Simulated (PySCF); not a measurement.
# CH3F3Si: the cost of one run

Computed with PySCF 2.14.0. Level: levels as typed in each script, gas phase, geometry from GFN2-xTB.

## 1. Starting geometry

8 atoms, charge 0, spin multiplicity 1.

Bond lengths: C1–Si2 1.870 Å, C1–H6 1.087 Å, C1–H7 1.087 Å, C1–H8 1.087 Å, Si2–F3 1.587 Å, Si2–F4 1.587 Å, Si2–F5 1.587 Å. Angles: Si2–C1–H6 111.3°, Si2–C1–H7 111.3°, Si2–C1–H8 111.3°, H6–C1–H7 107.6°, H6–C1–H8 107.6°, H7–C1–H8 107.6°, C1–Si2–F3 114.3°, C1–Si2–F4 114.3°, C1–Si2–F5 114.3°, F3–Si2–F4 104.2°, F3–Si2–F5 104.2°, F4–Si2–F5 104.2°.

Geometry (Å):

```xyz
8

C    -1.8631    0.0000   -0.0002
Si    0.0072    0.0000    0.0000
F     0.6612    1.4253   -0.2452
F     0.6615   -0.9251   -1.1115
F     0.6607   -0.5002    1.3571
H    -2.2575    0.3569   -0.9486
H    -2.2579   -0.9992    0.1640
H    -2.2581    0.6423    0.7821
```

## 2. Density, bond paths and surface potential (PBE0/def2-tzvp)

input.py

```python
import numpy as np
from pyscf import gto, scf, dft
from pyscf.scf import atom_ks, atom_hf
from scipy.linalg import block_diag

def solve(mol, dm0=None, hcore=None):
    mf = (dft.UKS if mol.spin else dft.RKS)(mol, xc='pbe0')
    mf.grids.level = 3
    mf = mf.density_fit(auxbasis='def2-universal-jkfit')
    mf.conv_tol, mf.max_cycle = 1e-8, 80
    if hcore is not None:
        mf.get_hcore = lambda *args: hcore
    mf.kernel(dm0)
    if not mf.converged:
        mf = mf.newton().run(mf.mo_coeff, mf.mo_occ, max_cycle=30)
    assert mf.converged, 'SCF not converged'
    return mf

mol = gto.M(atom='''
C     -1.86308     0.00001    -0.00017
Si     0.00720    -0.00002    -0.00001
F      0.66124     1.42530    -0.24518
F      0.66154    -0.92509    -1.11154
F      0.66069    -0.50018     1.35714
H     -2.25753     0.35689    -0.94864
H     -2.25791    -0.99924     0.16395
H     -2.25813     0.64235     0.78209
''', basis='def2-tzvp', charge=0, spin=0, verbose=4)
mf = solve(mol)
mf.analyze()
# spherically averaged free atoms, for the promolecule
atm = atom_ks.get_atm_nrks(mol, xc='pbe0')
pro = block_diag(*[(atm[a[0]][2] * atm[a[0]][3]) @ atm[a[0]][2].T for a in mol._atom])
np.savez('result.npz', e=mf.e_tot, c=mf.mo_coeff, occ=mf.mo_occ, eps=mf.mo_energy, pro=pro, dip=mf.dip_moment(verbose=0), s2=mf.spin_square()[0])
```

Started as:

```bash
> OMP_NUM_THREADS=1 python input.py
```

What time and memory should one allow on 1 thread of Arm Neoverse V1, shared host?

About 27 s, with a peak of 0.65 GiB.
